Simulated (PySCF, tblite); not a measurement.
**C7H9BO2S: geometry, infrared bands and NMR shifts**

Wanted: the infrared bands and NMR shifts of C7H9BO2S (`B1OCC(c2cccs2)CO1`), by calculation.

Computed with tblite 0.8.0 and PySCF 2.14.0, with density-fitted response routines of our own, on a single molecule in the gas phase. Atoms are numbered from 0 throughout.

## Step 1: The molecule as given

20 atoms, charge 0, multiplicity 1; geometry from: force field or distance geometry start.

Bonds of the start (Å): B0–O1 1.44, O1–C2 1.42, C2–C3 1.50, C3–C4 1.48, C4–C5 1.36, C5–C6 1.35, C6–C7 1.37, C7–S8 1.80, C3–C9 1.50, C9–O10 1.40, O10–B0 1.47, S8–C4 1.87, B0–H11 1.20, C2–H12 1.12, C2–H13 1.10, C3–H14 1.11, C5–H15 1.11, C6–H16 1.12, C7–H17 1.07, C9–H18 1.11, C9–H19 1.12.

## Step 2: Relaxing the molecule with GFN2-xTB

What the job is given:

```
{"job": {"kind": "relax", "xc": "GFN2-xTB", "basis": "xTB"}, "charge": 0, "multiplicity": 1}
B     -3.253700    -0.442300    -0.368400
O     -2.552800    -0.843200     0.823900
C     -1.305300    -0.185300     0.957600
C     -0.563900    -0.406100    -0.331700
C      0.849100     0.025500    -0.231100
C      1.953600    -0.742000    -0.430500
C      3.168200    -0.166300    -0.314600
C      3.242300     1.161500    -0.003000
S      1.542400     1.721700     0.144100
C     -1.295100     0.335900    -1.410200
O     -2.502100    -0.335100    -1.623700
H     -4.286900     0.166200    -0.356000
H     -1.554300     0.897100     1.136100
H     -0.794400    -0.561200     1.854100
H     -0.636800    -1.491800    -0.569800
H      1.839700    -1.824700    -0.663100
H      4.112100    -0.749100    -0.452400
H      4.132300     1.740100     0.117300
H     -1.443500     1.409800    -1.182700
H     -0.656100     0.300100    -2.328100
```

Started as:

```console
> OMP_NUM_THREADS=1 python probes_run.py task.json out
```

One launch serves the whole session: the jobs run in the order shown.

What it wrote:

```text
step      E/eV     max force
  0    -876.13800    4.208
  1    -876.65471    1.944
  2    -876.88654    1.266
  3    -877.11183    1.331
  4    -877.23915    1.181
  5    -877.46104    1.258
  6    -877.58265    1.160
  7    -877.71888    1.033
  8    -877.82024    0.722
  9    -877.89649    0.661
 10    -877.94898    0.633
 11    -878.00427    0.600
 12    -878.05356    0.462
 13    -878.08587    0.343
 14    -878.10334    0.298
 15    -878.11717    0.258
 16    -878.12647    0.192
 17    -878.13115    0.175
 18    -878.13369    0.128
 19    -878.13552    0.096
 20    -878.13744    0.101
 21    -878.13975    0.133
 22    -878.14169    0.124
 23    -878.14291    0.079
 24    -878.14349    0.064
 25    -878.14388    0.045
 26    -878.14422    0.047
 27    -878.14446    0.034
 28    -878.14458    0.022
 29    -878.14465    0.019
 30    -878.14474    0.025
 31    -878.14487    0.031
 32    -878.14505    0.037
 33    -878.14524    0.038
 34    -878.14545    0.035
 35    -878.14567    0.034
 36    -878.14589    0.032
 37    -878.14608    0.031
 38    -878.14621    0.030
 39    -878.14633    0.026
 40    -878.14645    0.029
 41    -878.14658    0.027
 42    -878.14669    0.020
 43    -878.14677    0.023
 44    -878.14684    0.023
 45    -878.14690    0.022
 46    -878.14699    0.022
 47    -878.14710    0.028
 48    -878.14724    0.030
 49    -878.14738    0.025
 50    -878.14747    0.025
 51    -878.14754    0.025
 52    -878.14759    0.017
 53    -878.14765    0.017
 54    -878.14771    0.017
 55    -878.14777    0.022
 56    -878.14782    0.020
 57    -878.14786    0.012
 58    -878.14788    0.008
```

Along the way: (not every step is listed)

```
step  energy from step 0 (eV)  largest force (eV/Å)
   0                   0.0000                4.2082
   1                  -0.5167                1.9439
   2                  -0.7485                1.2660
   3                  -0.9738                1.3311
   4                  -1.1011                1.1814
   5                  -1.3230                1.2580
   6                  -1.4446                1.1602
   7                  -1.5809                1.0335
   8                  -1.6822                0.7221
  12                  -1.9156                0.4622
  16                  -1.9885                0.1919
  20                  -1.9994                0.1012
  24                  -2.0055                0.0639
  28                  -2.0066                0.0216
  32                  -2.0070                0.0370
  36                  -2.0079                0.0319
  40                  -2.0084                0.0286
  44                  -2.0088                0.0233
  48                  -2.0092                0.0299
  52                  -2.0096                0.0175
  53                  -2.0096                0.0170
  54                  -2.0097                0.0170
  55                  -2.0098                0.0220
  56                  -2.0098                0.0204
  57                  -2.0099                0.0117
  58                  -2.0099                0.0085
```

Distances of close pairs at the start and the end, largest changes first:

```
  bond  before (Å)  after (Å)  change (Å)
 C4–S8       1.870      1.736      -0.134
B0–O10       1.467      1.351      -0.116
 B0–O1       1.440      1.351      -0.089
 C7–S8       1.796      1.720      -0.076
 C5–C6       1.349      1.414      +0.065
C6–H16       1.118      1.075      -0.043
 C3–C9       1.499      1.538      +0.039
C5–H15       1.113      1.075      -0.038
```

The final coordinates are the input of the step that follows.

## Step 3: Harmonic vibrations with GFN2-xTB

What the job is given:

```
{"job": {"kind": "ir", "xc": "GFN2-xTB", "basis": "xTB"}, "charge": 0, "multiplicity": 1}
B     -3.259267    -0.256713    -0.342100
O     -2.650337    -0.375729     0.858490
C     -1.269634    -0.116301     0.972497
C     -0.528614    -0.400328    -0.344356
C      0.915225    -0.050200    -0.258824
C      1.992463    -0.859758    -0.445099
C      3.228103    -0.190250    -0.289327
C      3.073841     1.121326     0.012739
S      1.416154     1.569739     0.114244
C     -1.245572     0.382670    -1.457145
O     -2.627465     0.105782    -1.480502
H     -4.401683    -0.488138    -0.400260
H     -1.123900     0.933714     1.259576
H     -0.882283    -0.754256     1.774686
H     -0.626174    -1.469904    -0.564448
H      1.911972    -1.904473    -0.686896
H      4.183259    -0.671060    -0.399383
H      3.827384     1.862980     0.186753
H     -1.097238     1.459937    -1.303929
H     -0.841383     0.111639    -2.438841
```

What it wrote:

```text
mode    cm-1     km/mol
  1      32.4      0.22
  2      93.8      1.79
  3     100.0      0.46
  4     170.3      1.45
  5     214.8      1.38
  6     286.5      0.91
  7     309.3      0.10
  8     399.7     17.93
  9     450.6      9.01
 10     470.1      1.51
 11     485.5      0.17
 12     556.7      0.05
 13     594.9      3.35
 14     668.7     17.58
 15     728.2      0.66
 16     743.2     15.50
 17     774.9     72.61
 18     789.1     32.34
 19     816.2      6.92
 20     847.9      0.08
 21     853.3      9.81
 22     908.7      0.35
 23     926.0      4.75
 24     931.9      4.89
 25     937.3     10.87
 26    1071.0      1.00
 27    1073.7     13.53
 28    1076.0      0.54
 29    1100.5      8.63
 30    1102.3     12.32
 31    1168.7    113.68
 32    1177.8     56.34
 33    1186.0     74.21
 34    1189.3      1.98
 35    1213.7    332.18
 36    1234.2      6.92
 37    1257.5      1.37
 38    1291.6     25.97
 39    1328.8      3.71
 40    1335.9    131.16
 41    1354.6      4.88
 42    1471.8      2.61
 43    1478.7     17.96
 44    1480.6      3.72
 45    1573.8      1.42
 46    2677.9    165.19
 47    2891.4      1.23
 48    2895.0     59.86
 49    2931.7     44.65
 50    2932.0     26.69
 51    2937.0     44.13
 52    3126.8     13.03
 53    3136.4     23.81
 54    3167.6      5.71
```

The strongest bands and the atoms that carry them (share of the mass-weighted mode):

```
cm⁻¹  km/mol                                  atoms
 775    72.6                      H11 63 %, B0 28 %
1169   113.7            O10 17 %, O1 16 %, H14 10 %
1178    56.3            C4 23 %, H16 18 %, H14 14 %
1186    74.2             C4 30 %, H15 23 %, C3 13 %
1214   332.2                                B0 43 %
1336   131.2  H12 17 %, H18 16 %, B0 15 %, H13 12 %
2678   165.2                               H11 92 %
2895    59.9                     H18 51 %, H12 33 %
```

## Step 4: NMR shieldings: PBE0/pcSseg-1

The job, as its differences from that of step 3:

```diff
@@ -1,2 +1,2 @@
-{"job": {"kind": "ir", "xc": "GFN2-xTB", "basis": "xTB"}, "charge": 0, "multiplicity": 1}
+{"job": {"kind": "nmr", "xc": "PBE0", "basis": "pcSseg-1"}, "charge": 0, "multiplicity": 1}
 B     -3.259267    -0.256713    -0.342100
```

With the program's defaults for keys left out, this is: GIAO PBE0/pcSseg-1 NMR shielding, non-relativistic, gas phase.

What it wrote:

```text
coarse grid: 18064 points
cycle   1  E = -844.7956384908  dE =  2.091e+00  |g| = 7.904e-01  |ddm| = 4.386e+00
cycle   2  E = -844.6715072896  dE =  1.241e-01  |g| = 1.135e+00  |ddm| = 1.467e+00
cycle   3  E = -844.9106403688  dE = -2.391e-01  |g| = 1.163e-01  |ddm| = 9.724e-01
cycle   4  E = -844.9129843592  dE = -2.344e-03  |g| = 6.811e-02  |ddm| = 1.961e-01
cycle   5  E = -844.9141227540  dE = -1.138e-03  |g| = 1.652e-02  |ddm| = 8.141e-02
cycle   6  E = -844.9141819900  dE = -5.924e-05  |g| = 5.758e-03  |ddm| = 1.895e-02
cycle   7  E = -844.9141896661  dE = -7.676e-06  |g| = 1.817e-03  |ddm| = 6.654e-03
final grid: 172176 points
cycle   8  E = -845.0034772159  dE = -5.486e-05  |g| = 1.286e-02  |ddm| = 4.926e-02
cycle   9  E = -845.0034421046  dE =  3.511e-05  |g| = 1.836e-02  |ddm| = 2.481e-02
cycle  10  E = -845.0035116458  dE = -6.954e-05  |g| = 1.027e-03  |ddm| = 1.596e-02
cycle  11  E = -845.0035118866  dE = -2.408e-07  |g| = 3.553e-04  |ddm| = 1.564e-03
cycle  12  E = -845.0035119129  dE = -2.625e-08  |g| = 1.281e-04  |ddm| = 4.579e-04
cycle  13  E = -845.0035119164  dE = -3.506e-09  |g| = 5.171e-05  |ddm| = 1.662e-04
cycle  14  E = -845.0035119171  dE = -7.115e-10  |g| = 9.683e-06  |ddm| = 6.947e-05
converged SCF energy = -845.0035119171

GIAO shielding tensors (ppm)
atom      isotropic    diamagn.    paramagn.     s11        s22        s33       span
  0 B       77.451     195.764    -118.312     62.044     71.389     98.921     36.877
  1 O      199.919     391.916    -191.997     79.647    189.937    330.173    250.526
  2 C      113.921     248.095    -134.174     89.907    102.784    149.074     59.167
  3 C      142.252     249.812    -107.560    127.233    136.822    162.702     35.469
  4 C       36.473     262.935    -226.462    -38.165     22.196    125.389    163.553
  5 C       56.410     248.757    -192.348    -23.218     51.144    141.303    164.521
  6 C       55.702     255.254    -199.552    -26.588     41.631    152.063    178.651
  7 C       52.267     264.203    -211.936    -39.020     52.186    143.636    182.656
  8 S      282.989    1058.200    -775.211    137.679    293.355    417.934    280.255
  9 C      113.623     248.402    -134.779     89.741    102.440    148.687     58.946
 10 O      199.800     391.821    -192.022     79.474    189.817    330.108    250.633
 11 H       27.706      28.034      -0.328     24.538     26.434     32.146      7.608
 12 H       27.564      31.519      -3.955     21.919     28.392     32.380     10.461
 13 H       27.419      30.780      -3.362     22.794     28.802     30.659      7.866
 14 H       28.389      34.587      -6.198     23.839     28.148     33.179      9.341
 15 H       24.546      32.693      -8.147     21.261     23.899     28.476      7.215
 16 H       24.586      29.678      -5.092     21.462     24.735     27.561      6.098
 17 H       24.466      30.846      -6.381     21.442     24.229     27.726      6.284
 18 H       27.587      31.340      -3.753     22.053     28.432     32.274     10.221
 19 H       27.424      30.339      -2.915     22.772     28.851     30.649      7.877
```

It took 2.9 min on 1 thread of Intel Xeon at 2.50GHz, shared host; peak memory 1.1 GiB.

The references, computed at this level on geometries of the same kind, shield at (ppm): 1H TMS 31.72, 13C TMS 186.9, 17O H2O 336.1, 11B BF3·OEt2 100.1, 33S CS2 504. Their shielding less the atom's gives the shift. The references are single molecules in the gas phase, so shifts against H2O, NH3, PH3, H3PO4 or CFCl3 are not on the usual liquid scales and can be off by tens of ppm. Atoms listed in one row are averaged.

```
   atoms                                              environment  σ (ppm)  δ (ppm)  δ scaled to CDCl3
      C4      substituted aromatic carbon next to the ring sulfur     36.5    150.5              140.5
      C7                      aromatic CH next to the ring sulfur     52.3    134.7              125.1
      C6                                              aromatic CH     55.7    131.2              126.2
      C5                                              aromatic CH     56.4    130.5              125.5
  C2, C9                                      sp3 CH2 bonded to O    113.8     73.2               69.5
      C3                               sp3 CH on an aromatic ring    142.3     44.7               41.7
     H17       hydrogen on an aromatic CH next to the ring sulfur    24.47     7.25               6.94
     H15                               hydrogen on an aromatic CH    24.55     7.17               6.87
     H16                               hydrogen on an aromatic CH    24.59     7.13               6.83
H13, H19                       hydrogen on an sp3 CH2 bonded to O    27.42     4.30               4.16
H12, H18                       hydrogen on an sp3 CH2 bonded to O    27.58     4.14               4.01
     H11  hydrogen on a boron bonded to 2 O, in a 6-membered ring    27.71     4.01                  –
     H14                hydrogen on an sp3 CH on an aromatic ring    28.39     3.33               3.24
      B0             boron bonded to 2 O, H, in a 6-membered ring     77.5     22.6                  –
 O1, O10              oxygen bonded to C, B, in a 6-membered ring    199.9    136.2                  –
      S8                                     aromatic ring sulfur      283      221                  –
```

The scaled column applies a straight-line fit of computed shieldings to shifts measured in CDCl3, with any fitted terms for Cl, Br or S neighbours (root-mean-square error 0.16 ppm for H, 1.9 ppm for C).

Charges from the same density, by scheme (e):

```
  atoms  Mulliken    IAO  Hirshfeld  ESP fit
     B0      0.48   0.35       0.20     0.70
O1, O10     -0.50  -0.40      -0.18    -0.60
 C2, C9      0.19  -0.05       0.01     0.33
     C3     -0.37  -0.15      -0.04     0.17
     C4     -0.35  -0.15      -0.02    -0.51
     C5      0.00  -0.19      -0.07     0.16
     C6     -0.04  -0.18      -0.07    -0.38
     C7     -0.26  -0.32      -0.08    -0.09
     S8      0.28   0.31       0.11     0.02
```

Mayer bond orders: B0–O1 1.16, O1–C2 0.88, C2–C3 1.00, C3–C4 0.98, C4–C5 1.58, C5–C6 1.27, C6–C7 1.59, C7–S8 1.16, C3–C9 1.00, C9–O10 0.88, O10–B0 1.16, S8–C4 1.15.

Ring of atoms B0, O1, C2, C3, C9, O10: NICS(0) -1.3, NICS(1) -1.3, NICS(1)zz 0.5 ppm (means of both faces; NICS(1) differs between them: -2.4 and -0.2).

Ring of atoms C4, C5, C6, C7, S8: NICS(0) -12.3, NICS(1) -11.2, NICS(1)zz -26.1 ppm (means of both faces).

Orbitals, density, ELF and potential are computed afterwards from the orbital file.

Frontier orbitals at PBE0/pcSseg-1, with the share of their density that lies nearest to each atom:

```
orbital  energy (eV)                                                  lies on
   HOMO        -7.00           C4, C7 about 27 % each; C5, C6 about 11 % each
   LUMO        -0.73  C4, C7 about 22 % each; S8 19 %; C5, C6 about 10 % each
```

ELF in a plane through or near 7 of the atoms.

Values, 10 rows by 14 columns:
```
0.00 0.00 0.00 0.00 0.00 0.00 0.00 0.00 0.00 0.00 0.00 0.00 0.00 0.00
0.00 0.00 0.00 0.00 0.00 0.00 0.00 0.00 0.00 0.00 0.00 0.00 0.00 0.00
0.00 0.00 0.00 0.00 0.01 0.03 0.00 0.02 0.10 0.01 0.01 0.00 0.00 0.00
0.00 0.00 0.04 0.19 0.28 0.53 0.18 0.03 0.08 0.50 0.23 0.03 0.02 0.00
0.00 0.00 0.76 0.90 0.72 0.64 0.59 0.47 0.57 0.45 0.30 1.00 0.97 0.00
0.00 0.00 0.12 0.60 0.56 0.52 0.24 0.51 0.78 0.51 0.08 1.00 0.99 0.00
0.00 0.00 0.01 0.41 0.33 0.06 0.32 0.16 0.63 0.63 0.67 0.05 0.11 0.00
0.00 0.00 0.00 0.12 0.05 0.03 0.03 0.13 0.57 0.33 0.57 0.00 0.00 0.00
0.00 0.00 0.00 0.00 0.00 0.00 0.00 0.01 0.03 0.00 0.00 0.00 0.00 0.00
0.00 0.00 0.00 0.00 0.00 0.00 0.00 0.00 0.00 0.00 0.00 0.00 0.00 0.00
```
The map spans 14.1 Å across and 9.2 Å up, centred on the molecule. Atoms in the plane (x, y in Å): B0 (3.3, 0.0), O1 (2.6, -1.1), C2 (1.2, -1.2), C3 (0.6, 0.2), C4 (-0.9, 0.0), C6 (-3.2, 0.2), H11 (4.4, 0.1).

log10 of the density (e/Å³) in the same plane.

Ten even steps from ' ' (-4.0) to '@' (1.8):
```
                                                        
                                                        
                              ....                      
                  ......  ....::::....                  
            ....::::::::::::::----::::::::..            
        ..::------------------====--====----::....      
      ..::--========++========++====++++==----::::      
      ::--==++++++++**++++++++++++++++**++====--::..    
    ..--==++**####**####******##**++**********++==::..  
    ..::==++##%%##**##########%%**++++**##**##++==::..  
      ::--++**####****####**####**++**********++==::..  
      ::--==++****++++********####**####**++++==--::..  
      ..::--==++++====++++==++##@@####%%**++==--::..    
        ::----==============++**##****##++==--::..      
        ..::----------------==****++++++==--::..        
            ....::::::::::::--====--------::            
                    ......::::----::::....              
                            ........                    
                                                        
                                                        
```
The map spans 14.1 Å across and 9.2 Å up, centred on the molecule. Atoms in the plane (x, y in Å): B0 (3.3, 0.0), O1 (2.6, -1.1), C2 (1.2, -1.2), C3 (0.6, 0.2), C4 (-0.9, 0.0), C6 (-3.2, 0.2), H11 (4.4, 0.1).

On the surface of density 0.002 e/bohr³ the electrostatic potential runs from -1.33 V near O10 to 1.18 V near H17.

## Step 5: Summary of results

```
                                                               quantity                                         value
                              strongest single infrared mode (GFN2-xTB)                         1214 cm⁻¹, 332 km/mol
                                           zero-point energy (GFN2-xTB)                                 94.3 kcal/mol
13C shifts against TMS (PBE0/pcSseg-1, means over atoms taken as alike)    150.5, 134.7, 131.2, 130.5, 73.2, 44.7 ppm
 1H shifts against TMS (PBE0/pcSseg-1, means over atoms taken as alike)  7.25, 7.17, 7.13, 4.30, 4.14, 4.01, 3.33 ppm
                            11B shifts against BF3·OEt2 (PBE0/pcSseg-1)                                      22.6 ppm
17O shifts against H2O (PBE0/pcSseg-1, means over atoms taken as alike)                                     136.2 ppm
                                 33S shifts against CS2 (PBE0/pcSseg-1)                                       221 ppm
                                  surface potential, least and greatest                            -1.33 V and 1.18 V
```

What this shows: Over 58 steps the energy fell by 2.010 eV; of the close pairs, C4–S8 changed most, 1.870 to 1.736 Å. All 54 modes are real, so the xTB geometry is a minimum. The strongest single mode, at 1214 cm⁻¹, is spread over many atoms; the largest shares are those of B0. Unscaled tight-binding wavenumbers are off by several per cent, some by more. Its intensities can rank the bands wrongly. At PBE0/pcSseg-1: The widest tensor belongs to S8: span 280 ppm, with a paramagnetic part of -775 ppm. NICS(1)zz of -26 ppm above the planar ring from C4 marks a diatropic (aromatic) ring current. At PBE0/pcSseg-1, counted by nearest atom on the grid, the HOMO lies on C4, C7 about 27 % each; C5, C6 about 11 % each, the LUMO on C4, C7 about 22 % each; S8 19 %.
